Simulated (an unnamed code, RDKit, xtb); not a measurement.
# Isomers of C4H6N2S, a sample narrowed down

Which of a sample of isomers of C4H6N2S is the most stable in the gas at 298.15 K, and what are its properties? The sample is small against all isomers, and the most stable one of this formula need not be in it.

Plan: many cheap relaxations first (GFN2-xTB), then density-functional screening, relaxation at r2SCAN-D4/def2-SVP, vibrations (at GFN2-xTB) and a final energy. The numbers are computed, not measured.

### 1 Possible bonding patterns

Isomers were taken from a list of plausible structures; this is a sample, not all of them. That gives 14 candidates.

```tsv
label	SMILES	spin
c050	Cc1nnc(C)s1	singlet
c092	C=NC(=C)C(N)=S	singlet
c164	CCc1cnns1	singlet
c182	CCc1ncsn1	singlet
c197	Cc1nsc(C)n1	singlet
c283	CSc1cnc[nH]1	singlet
c434	CCc1csnn1	singlet
c468	CSc1ncc[nH]1	singlet
c636	CCc1cnsn1	singlet
c637	SCn1ccnc1	singlet
c647	CSc1ccn[nH]1	singlet
c723	NCc1ccns1	singlet
c917	CCc1ncns1	singlet
c936	SCn1cccn1	singlet
```

Candidates are built by distance geometry, with a force field where one applies, in up to four conformers (letters a to d).

### 2 First filter: tight binding

All 17 starts are relaxed the same way. One of them, c197a (taken from a list of plausible isomers, embedded by distance geometry and MMFF94), in full:

The input, start.xyz:

```xyz
13
c197a
C     -1.955439     0.454932     0.055824
C     -1.022252    -0.507136    -0.592311
C      0.597266    -1.941500    -0.746044
C      1.738707    -2.902449    -0.336669
N     -1.061421    -0.626064    -1.912000
N     -0.084767    -1.220126     0.125989
S      0.087867    -1.750646    -2.354179
H     -1.813242     1.441194    -0.296004
H     -3.032591     0.136051    -0.137361
H     -1.759582     0.417436     1.160829
H      1.438820    -3.949642    -0.680660
H      1.821885    -2.893297     0.719314
H      2.613753    -2.577435    -0.866287
```

Launch:

```bash
$ xtb start.xyz --gfn 2 --opt
```

Output, cut to the lines that bear on the results:

```text
* xtb version 6.7.1
[...]
          :  # basis functions                  40          :
[...]
          :  # electrons                        38          :
[...]
          :  Hamiltonian                  GFN2-xTB          :
[...]
          :  net charge                          0          :
          :  unpaired electrons                  0          :
[...]
   *** convergence criteria satisfied after 11 iterations ***
[...]
   *** GEOMETRY OPTIMIZATION CONVERGED AFTER 7 ITERATIONS ***
[...]
   *** convergence criteria satisfied after 3 iterations ***
[...]
         ::                     SUMMARY                     ::
         :::::::::::::::::::::::::::::::::::::::::::::::::::::
         :: total energy             -20.725314493610 Eh    ::
         :: gradient norm              0.000659636782 Eh/a0 ::
         :: HOMO-LUMO gap              3.434065591633 eV    ::
         ::.................................................::
         :: SCC energy               -20.980748609350 Eh    ::
         :: -> isotropic ES            0.021284612568 Eh    ::
         :: -> anisotropic ES          0.001714860675 Eh    ::
         :: -> anisotropic XC          0.015495589032 Eh    ::
         :: -> dispersion             -0.009553837885 Eh    ::
         :: repulsion energy           0.255434115740 Eh    ::
         :: add. restraining           0.000000000000 Eh    ::
         :: total charge              -0.000000000000 e     ::
         :::::::::::::::::::::::::::::::::::::::::::::::::::::
[...]
        19        2.0000           -0.3948572             -10.7446 (HOMO)
        20                         -0.2686577              -7.3105 (LUMO)
[...]
          | TOTAL ENERGY              -20.725314493610 Eh   |
          | GRADIENT NORM               0.000659636782 Eh/α |
          | HOMO-LUMO GAP               3.434065591633 eV   |
           -------------------------------------------------
[...]
```

### 3 Distinct minima at GFN2-xTB

17 of the 17 relaxations converged. 17 distinct structures remain:

```tsv
label	start	SMILES after	spin	energy (kcal/mol)
c197a	drawn	Cc1nsc(C)n1	singlet	0.0
c917a	drawn	CCc1ncns1	singlet	5.8
c182a	drawn	CCc1ncsn1	singlet	6.2
c637a	drawn	SCn1ccnc1	singlet	8.8
c468a	drawn	CSc1ncc[nH]1	singlet	9.1
c636a	drawn	CCc1cnsn1	singlet	10.5
c283a	drawn	CSc1cnc[nH]1	singlet	11.4
c050a	drawn	Cc1nnc(C)s1	singlet	13.1
c936a	drawn	SCn1cccn1	singlet	18.5
c936b	drawn	SCn1cccn1	singlet	19.9
c647a	drawn	CSc1ccn[nH]1	singlet	23.5
c434a	drawn	CCc1csnn1	singlet	25.1
c164a	drawn	CCc1cnns1	singlet	25.1
c723b	drawn	NCc1ccns1	singlet	26.6
c723a	drawn	NCc1ccns1	singlet	27.9
c092a	drawn	C=NC(=C)C(N)=S	singlet	48.5
c092b	drawn	C=NC(=C)C(N)=S	singlet	51.4
```

### 4 Screening with a density functional

A choice of the minima (the low ones first, few conformers of a pattern, up to a cap) and the lowest that fell apart get a single point at r2SCAN-D4/def2-SVP on the tight-binding geometry, and one at HF/STO-3G for comparison. The lowest singlets are also tried as triplets at the same geometry (label ending in t). The first, c197a:

The input, input.yaml:

```yaml
crystal:
  periodic: [false, false, false]
  atoms:
    - {symbol: C, position_ang: [-1.941158, 0.420520, 0.084658]}
    - {symbol: C, position_ang: [-1.019066, -0.502009, -0.624860]}
    - {symbol: C, position_ang: [0.590785, -1.960459, -0.737906]}
    - {symbol: C, position_ang: [1.677332, -2.881129, -0.345101]}
    - {symbol: "N", position_ang: [-1.050506, -0.648993, -1.922361]}
    - {symbol: N, position_ang: [-0.106088, -1.227958, 0.063814]}
    - {symbol: S, position_ang: [0.078629, -1.726037, -2.397819]}
    - {symbol: H, position_ang: [-1.807573, 1.435181, -0.283681]}
    - {symbol: H, position_ang: [-2.972842, 0.128771, -0.099842]}
    - {symbol: H, position_ang: [-1.732618, 0.383953, 1.149330]}
    - {symbol: H, position_ang: [1.439827, -3.898521, -0.652115]}
    - {symbol: H, position_ang: [1.802335, -2.849604, 0.733758]}
    - {symbol: H, position_ang: [2.609946, -2.592396, -0.827436]}
basis:
  gaussian: {orbitals: def2-SVP}
hamiltonian: {xc: r2scan, dispersion: d4}
scf: {lower_state_search: "off"}
```

Launch:

```bash
$ dft run input.yaml --threads 4 --pin off --max-ram 7830MiB --events-out events.jsonl --progress --plain --runs-dir runs
```

Output, cut to the lines that bear on the results:

```text
Warning: RAYON_NUM_THREADS=4 ignored (pool sized by the plan → 4); use --threads N
Functional definition: r2SCAN
  name "r2SCAN"
[...]
1529 factors; their error is unknown
[...]
mean field -18047.52783785 eV, -663.2344149874 hartree, gradient 1.5e-6 eV, S^2 0.000000; 0 other end points of the search recorded, 0 dependent functions left out
reference -18047.52784759 eV, -663.2344153451 hartree; 30, 30 occupied and 102, 102 virtual orbitals, 1529 factors
Total energy: -18047.61698315 eV, -663.2376910165 hartree
Checks for a lower state left out: stability, starts, cluster_reference, orbital_swaps, neighbouring_geometries, increment
```

It took 1.9 s on 4 threads of Arm Neoverse V1, shared host; peak memory 0.17 GiB.

Relative energies in kcal/mol, each column from its lowest structure that stays in one piece:

```tsv
label	SMILES	spin	GFN2-xTB	HF/STO-3G	r2SCAN-D4/def2-SVP
c197a	Cc1nsc(C)n1	singlet	0.0	0.0	0.0
c468a	CSc1ncc[nH]1	singlet	9.1	8.4	4.7
c182a	CCc1ncsn1	singlet	6.2	4.3	5.9
c917a	CCc1ncns1	singlet	5.8	5.0	6.2
c283a	CSc1cnc[nH]1	singlet	11.4	11.1	7.9
c637a	SCn1ccnc1	singlet	8.8	20.1	11.6
c050a	Cc1nnc(C)s1	singlet	13.1	8.4	12.7
c636a	CCc1cnsn1	singlet	10.5	10.9	13.1
c723a	NCc1ccns1	singlet	27.9	25.6	17.8
c723b	NCc1ccns1	singlet	26.6	25.2	18.0
c647a	CSc1ccn[nH]1	singlet	23.5	17.6	18.0
c936a	SCn1cccn1	singlet	18.5	25.9	18.8
c936b	SCn1cccn1	singlet	19.9	27.0	20.5
c434a	CCc1csnn1	singlet	25.1	20.8	27.4
c164a	CCc1cnns1	singlet	25.1	21.1	28.2
c197at	Cc1nsc(C)n1	triplet	–	–	87.0
c182at	CCc1ncsn1	triplet	–	–	98.1
c468at	CSc1ncc[nH]1	triplet	–	–	102.9
```

[end of part 1 of 3]
